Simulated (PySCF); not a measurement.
**One shape, several levels: C4H4O3 (SMILES C#COC(=O)OC)**

We compute a comparison of 6 runs (HF/3-21G, B3LYP/6-31G*, TPSSh/cc-pVDZ, r2SCAN/def2-SVP, MP2/STO-3G) of C4H4O3. The job is set up through a Python script.

The results are computed with PySCF 2.14.0.

### Step 1. The system as given

C4H4O3: 11 atoms, total charge 0, spin state singlet. As SMILES, `C#COC(=O)OC`. The shape is that of a PBE0-D4/def2-TZVP optimisation.

Bond lengths: C1–C2 1.195 Å, C2–O3 1.305 Å, O3–C4 1.374 Å, C4–O5 1.188 Å, C4–O6 1.316 Å, O6–C7 1.429 Å, C1–H8 1.063 Å, C7–H9 1.087 Å, C7–H10 1.090 Å, C7–H11 1.090 Å. Some angles: C1–C2–O3 175.7°, C2–O3–C4 117.0°, O3–C4–O5 125.3°, O3–C4–O6 106.1°, O5–C4–O6 128.7°, C4–O6–C7 114.3°, C2–C1–H8 179.0°, O6–C7–H9 105.5°, O6–C7–H10 110.3°, O6–C7–H11 110.3°.

### Step 2. Energy and gradient at HF/3-21G (run 1)

run.py

```python
import pyscf.grad
from pyscf import gto

mol = gto.M(
    atom='''
C     -1.514800    -2.072100     2.217000
C     -1.007600    -1.662900     1.215800
O     -0.469500    -1.305200     0.082400
C      0.003200    -0.018400    -0.004500
O     -0.040500     0.788700     0.866500
O      0.493100     0.108400    -1.219300
C      1.038800     1.398000    -1.502100
H     -1.963300    -2.420400     3.115300
H      1.398900     1.342300    -2.526000
H      0.269000     2.163900    -1.406500
H      1.857900     1.620600    -0.818100
''',
    basis='3-21g',
    max_memory=1860,
    spin=0,
    verbose=4,
)

calc0 = mol.RHF()
calc0.conv_tol = 1e-10
calc0.kernel()
if not calc0.converged:
    calc0 = calc0.newton().run(calc0.mo_coeff, calc0.mo_occ)

energy = calc0.e_tot
print(f'total energy: {energy:.8f} hartree')
grad = calc0.Gradients().kernel()
dip = calc0.dip_moment()
pop, q = calc0.mulliken_pop()
```

The run is started by

```sh
OMP_NUM_THREADS=1 python run.py
```

The log of the run:

```text
PySCF version 2.14.0

[... 73 lines left out ...]
converged SCF energy = -376.199791968377
total energy: -376.19979197 hartree
[... 11 lines left out ...]
Dipole moment(X, Y, Z, Debye):  0.89765,  1.48068, -1.05808
[... 44 lines left out ...]
pop of  4 O 3py           0.83963
pop of  4 O 3pz           0.82407
pop of  5 O 1s            1.98658
pop of  5 O 2s            0.41117
pop of  5 O 3s            1.52554
pop of  5 O 2px           0.76478
pop of  5 O 2py           0.68968
pop of  5 O 2pz           0.66358
pop of  5 O 3px           0.94449
pop of  5 O 3py           0.87557
pop of  5 O 3pz           0.82824
pop of  6 C 1s            1.98754
pop of  6 C 2s            0.36928
pop of  6 C 3s            1.04877
pop of  6 C 2px           0.55696
pop of  6 C 2py           0.42720
pop of  6 C 2pz           0.58457
pop of  6 C 3px           0.50443
pop of  6 C 3py           0.25490
pop of  6 C 3pz           0.55913
pop of  7 H 1s            0.44709
pop of  7 H 2s            0.20808
pop of  8 H 1s            0.47795
pop of  8 H 2s            0.28000
pop of  9 H 1s            0.47709
pop of  9 H 2s            0.29088
pop of  10 H 1s           0.47707
pop of  10 H 2s           0.29085
 ** Mulliken atomic charges  **
charge of    0C =     -0.05135
charge of    1C =      0.14433
charge of    2O =     -0.78198
charge of    3C =      1.20724
charge of    4O =     -0.58683
charge of    5O =     -0.68964
charge of    6C =     -0.29277
charge of    7H =      0.34482
charge of    8H =      0.24205
charge of    9H =      0.23203
charge of   10H =      0.23208
```

Wall time 6.9 s (1 thread of Intel Xeon at 2.50GHz (Skylake/Cascade Lake), shared host); peak memory 0.14 GiB.

### Step 3. Energy and gradient at B3LYP/6-31G(d) (spherical functions) (run 2)

job.py

```python
from pyscf import gto, dft

mol = gto.Mole()
mol.atom = '''
C     -1.514800    -2.072100     2.217000
C     -1.007600    -1.662900     1.215800
O     -0.469500    -1.305200     0.082400
C      0.003200    -0.018400    -0.004500
O     -0.040500     0.788700     0.866500
O      0.493100     0.108400    -1.219300
C      1.038800     1.398000    -1.502100
H     -1.963300    -2.420400     3.115300
H      1.398900     1.342300    -2.526000
H      0.269000     2.163900    -1.406500
H      1.857900     1.620600    -0.818100
'''
mol.max_memory = 1860
mol.basis = '6-31g*'
mol.charge = 0
mol.verbose = 4
mol.build()

mf = dft.RKS(mol, xc='b3lyp')
mf.grids.level = 5
mf.conv_tol = 1e-10
mf.kernel()
if not mf.converged:
    mf = mf.newton().run(mf.mo_coeff, mf.mo_occ)

etot = mf.e_tot
print(f'total energy: {etot:.8f} hartree')
grad = mf.nuc_grad_method().kernel()
mf.analyze()
```

The run is started by

```sh
OMP_NUM_THREADS=1 python job.py
```

The log of the run:

```text
PySCF version 2.14.0

[... 101 lines left out ...]
Nuclear Repulsion Energy =             283.679123617957202
[... 11 lines left out ...]
MO #6   energy= -10.2423254370269  occ= 2
[... 9 lines left out ...]
MO #16  energy= -0.526435776058497 occ= 2
[... 9 lines left out ...]
MO #26  energy= -0.25901843113294  occ= 2
[... 9 lines left out ...]
MO #36  energy= 0.238266005163358  occ= 0
[... 9 lines left out ...]
MO #46  energy= 0.574058265303734  occ= 0
[... 9 lines left out ...]
MO #56  energy= 0.884928833152888  occ= 0
[... 9 lines left out ...]
MO #66  energy= 1.24650683559973   occ= 0
[... 9 lines left out ...]
MO #76  energy= 1.6690644656472    occ= 0
[... 9 lines left out ...]
MO #86  energy= 1.99322651344478   occ= 0
[... 9 lines left out ...]
MO #96  energy= 2.55572952449068   occ= 0
[... 9 lines left out ...]
MO #106 energy= 3.46991766954242   occ= 0
[... 81 lines left out ...]
pop of  5 O 3dxy          0.00127
pop of  5 O 3dyz          0.00161
pop of  5 O 3dz^2         0.00382
pop of  5 O 3dxz          0.00250
pop of  5 O 3dx2-y2       0.00166
pop of  6 C 1s            1.99988
pop of  6 C 2s            1.01512
pop of  6 C 3s            0.00376
pop of  6 C 2px           1.09091
pop of  6 C 2py           0.81823
pop of  6 C 2pz           1.13300
pop of  6 C 3px           0.00612
pop of  6 C 3py           0.00944
pop of  6 C 3pz           0.00667
pop of  6 C 3dxy          0.00308
pop of  6 C 3dyz          0.00100
pop of  6 C 3dz^2         0.00261
pop of  6 C 3dxz          0.00211
pop of  6 C 3dx2-y2       0.00187
pop of  7 H 1s            0.82327
pop of  7 H 2s            0.01114
pop of  8 H 1s            0.86257
pop of  8 H 2s            0.00960
pop of  9 H 1s            0.86966
pop of  9 H 2s            0.00964
pop of  10 H 1s           0.86961
pop of  10 H 2s           0.00965
 ** Mulliken atomic charges  **
charge of    0C =     -0.23275
charge of    1C =      0.14754
charge of    2O =     -0.25319
charge of    3C =      0.63536
charge of    4O =     -0.42915
charge of    5O =     -0.30888
charge of    6C =     -0.09379
charge of    7H =      0.16559
charge of    8H =      0.12783
charge of    9H =      0.12070
charge of   10H =      0.12074
Dipole moment(X, Y, Z, Debye):  0.89457,  1.03029, -1.47137
```

It took 1.8 min on 1 thread of Intel Xeon at 2.50GHz (Skylake/Cascade Lake), shared host; peak memory 1.1 GiB.

### Step 4. Energy and forces at B3LYP/6-31G(d) (Cartesian functions) (run 3)

input.py

```python
from pyscf import gto, dft

mol = gto.Mole()
mol.atom = '''
C     -2.862557    -3.915702     4.189523
C     -1.904088    -3.142426     2.297529
O     -0.887226    -2.466471     0.155713
C      0.006047    -0.034771    -0.008504
O     -0.076534     1.490427     1.637448
O      0.931824     0.204846    -2.304143
C      1.963047     2.641837    -2.838558
H     -3.710099    -4.573893     5.887064
H      2.643538     2.536579    -4.773448
H      0.508336     4.089178    -2.657900
H      3.510922     3.062490    -1.545985
'''
mol.unit = 'bohr'
mol.max_memory = 1860
mol.basis = '6-31g*'
mol.cart = True
mol.verbose = 3
mol.build()

mf = dft.RKS(mol, xc='b3lyp')
mf.grids.level = 5
mf.conv_tol = 1e-10
mf.kernel()
if not mf.converged:
    mf = mf.newton().run(mf.mo_coeff, mf.mo_occ)

energy = mf.e_tot
print('E(%s) = %.9f' % ('B3LYP', energy))
grad = mf.nuc_grad_method().kernel()
mf.analyze()
```

The run is started by

```sh
OMP_NUM_THREADS=1 python input.py
```

The log of the run:

```text
converged SCF energy = -380.407855227723
[... 12 lines left out ...]
MO #3   energy= -19.1608916184535  occ= 2
[... 9 lines left out ...]
MO #13  energy= -0.665088540093473 occ= 2
[... 9 lines left out ...]
MO #23  energy= -0.330199196590764 occ= 2
[... 9 lines left out ...]
MO #33  energy= 0.142126321263158  occ= 0
[... 9 lines left out ...]
MO #43  energy= 0.531265852205434  occ= 0
[... 9 lines left out ...]
MO #53  energy= 0.823653938620515  occ= 0
[... 9 lines left out ...]
MO #63  energy= 1.08364909324645   occ= 0
[... 9 lines left out ...]
MO #73  energy= 1.51205008048411   occ= 0
[... 9 lines left out ...]
MO #83  energy= 1.92997998441349   occ= 0
[... 9 lines left out ...]
MO #93  energy= 2.29686606851677   occ= 0
[... 9 lines left out ...]
MO #103 energy= 2.9606663452739    occ= 0
[... 9 lines left out ...]
MO #113 energy= 4.91445558147592   occ= 0
[... 12 lines left out ...]
Dipole moment(X, Y, Z, Debye):  0.89355,  1.02744, -1.47123
```

It took 2 min on 1 thread of Intel Xeon at 2.50GHz (Skylake/Cascade Lake), shared host; peak memory 1.2 GiB.

Runs 4 to 5 aren't shown in full; the table further down has their settings and results.

### Step 5. Energy and forces at MP2/STO-3G (run 6)

input.py

```python
from pyscf import gto, mp

system = gto.M(
    atom=[
    ('C', (-1.514800, -2.072100, 2.217000)),
    ('C', (-1.007600, -1.662900, 1.215800)),
    ('O', (-0.469500, -1.305200, 0.082400)),
    ('C', (0.003200, -0.018400, -0.004500)),
    ('O', (-0.040500, 0.788700, 0.866500)),
    ('O', (0.493100, 0.108400, -1.219300)),
    ('C', (1.038800, 1.398000, -1.502100)),
    ('H', (-1.963300, -2.420400, 3.115300)),
    ('H', (1.398900, 1.342300, -2.526000)),
    ('H', (0.269000, 2.163900, -1.406500)),
    ('H', (1.857900, 1.620600, -0.818100)),
],
    charge=0,
    basis='sto-3g',
    verbose=4,
    max_memory=1860,
    spin=0,
)

mf = system.RHF()
mf.conv_tol = 1e-10
mf.kernel()
if not mf.converged:
    mf = mf.newton().run(mf.mo_coeff, mf.mo_occ)

pt = mp.MP2(mf, frozen=7).run()
e_tot = pt.e_tot
print('E(%s) = %.9f' % ('MP2', e_tot))
grad = pt.nuc_grad_method().kernel()
dip = mf.dip_moment()
pop, q = mf.mulliken_pop()
```

The run is started by

```sh
OMP_NUM_THREADS=1 python input.py
```

The log of the run:

```text
PySCF version 2.14.0

[... 71 lines left out ...]
converged SCF energy = -373.363214615264
[... 17 lines left out ...]
Dipole moment(X, Y, Z, Debye):  0.66587,  1.09984, -0.78411
[... 12 lines left out ...]
pop of  2 O 2s            1.77241
pop of  2 O 2px           1.67447
pop of  2 O 2py           1.35740
pop of  2 O 2pz           1.43612
pop of  3 C 1s            1.99388
pop of  3 C 2s            0.99365
pop of  3 C 2px           0.90355
pop of  3 C 2py           0.80052
pop of  3 C 2pz           0.82457
pop of  4 O 1s            1.99796
pop of  4 O 2s            1.85959
pop of  4 O 2px           1.41732
pop of  4 O 2py           1.52717
pop of  4 O 2pz           1.48222
pop of  5 O 1s            1.99737
pop of  5 O 2s            1.79260
pop of  5 O 2px           1.68230
pop of  5 O 2py           1.40618
pop of  5 O 2pz           1.37099
pop of  6 C 1s            1.99233
pop of  6 C 2s            1.18355
pop of  6 C 2px           1.01157
pop of  6 C 2py           0.81739
pop of  6 C 2pz           1.04816
pop of  7 H 1s            0.88725
pop of  8 H 1s            0.90731
pop of  9 H 1s            0.91537
pop of  10 H 1s           0.91533
 ** Mulliken atomic charges  **
charge of    0C =     -0.12421
charge of    1C =      0.08987
charge of    2O =     -0.23751
charge of    3C =      0.48383
charge of    4O =     -0.28426
charge of    5O =     -0.24945
charge of    6C =     -0.05301
charge of    7H =      0.11275
charge of    8H =      0.09269
charge of    9H =      0.08463
charge of   10H =      0.08467
```

It took 6.6 s on 1 thread of Intel Xeon at 2.50GHz (Skylake/Cascade Lake), shared host; peak memory 0.13 GiB.

### Step 6. All runs side by side

| run | level | integration grid | Cartesian functions | frozen core orbitals | energy (Eh) | dipole moment (D) of the reference | HOMO energy (eV) | LUMO energy (eV) | wall time |
| --- | --- | --- | --- | --- | --- | --- | --- | --- | --- |
| 1 | HF/3-21G | – | no | – | -376.199792 | 2.03 | -10.60 | 4.94 | 6.9 s |
| 2 | B3LYP/6-31G* (spherical functions) | 5 | no | – | -380.401366 | 2.01 | -7.05 | 0.35 | 1.8 min |
| 3 | B3LYP/6-31G* (Cartesian functions) | 5 | yes | – | -380.407855 | 2.00 | -7.05 | 0.34 | 2 min |
| 4 | TPSSh/cc-pVDZ | 5 | no | – | -380.450096 | 2.15 | -6.71 | 0.02 | 2.7 min |
| 5 | r2SCAN/def2-SVP | 5 | no | – | -379.926094 | 2.21 | -6.59 | -0.52 | 2.6 min |
| 6 | MP2/STO-3G | – | no | 7 | -373.744188 | 1.51 | -8.32 | 8.30 | 6.6 s |

### Step 7. Results

```
                                          quantity          value
                               run 6: total energy  -373.74419 Eh
       run 6: dipole moment (Hartree–Fock density)         1.51 D
        run 6: HOMO energy (Hartree–Fock orbitals)       -8.32 eV
        run 6: LUMO energy (Hartree–Fock orbitals)        8.30 eV
      run 6: HOMO–LUMO gap (Hartree–Fock orbitals)       16.61 eV
run 6: correlation energy (7 core orbitals frozen)     -381.0 mEh
                   run 6: largest force on an atom     6.849 eV/Å
```

Among the runs that give it from their own density at one geometry, the dipole moment runs from 2.00 D (B3LYP/6-31G*) to 2.21 D (r2SCAN/def2-SVP). Basis or surroundings differ between these two runs. Among the runs that give it from their own density at one geometry, the HOMO–LUMO gap runs from 6.07 eV (r2SCAN/def2-SVP) to 15.54 eV (HF/3-21G). Totals of different functionals can't be ranked against each other. All runs together took 9.4 min, the longest 2.7 min.
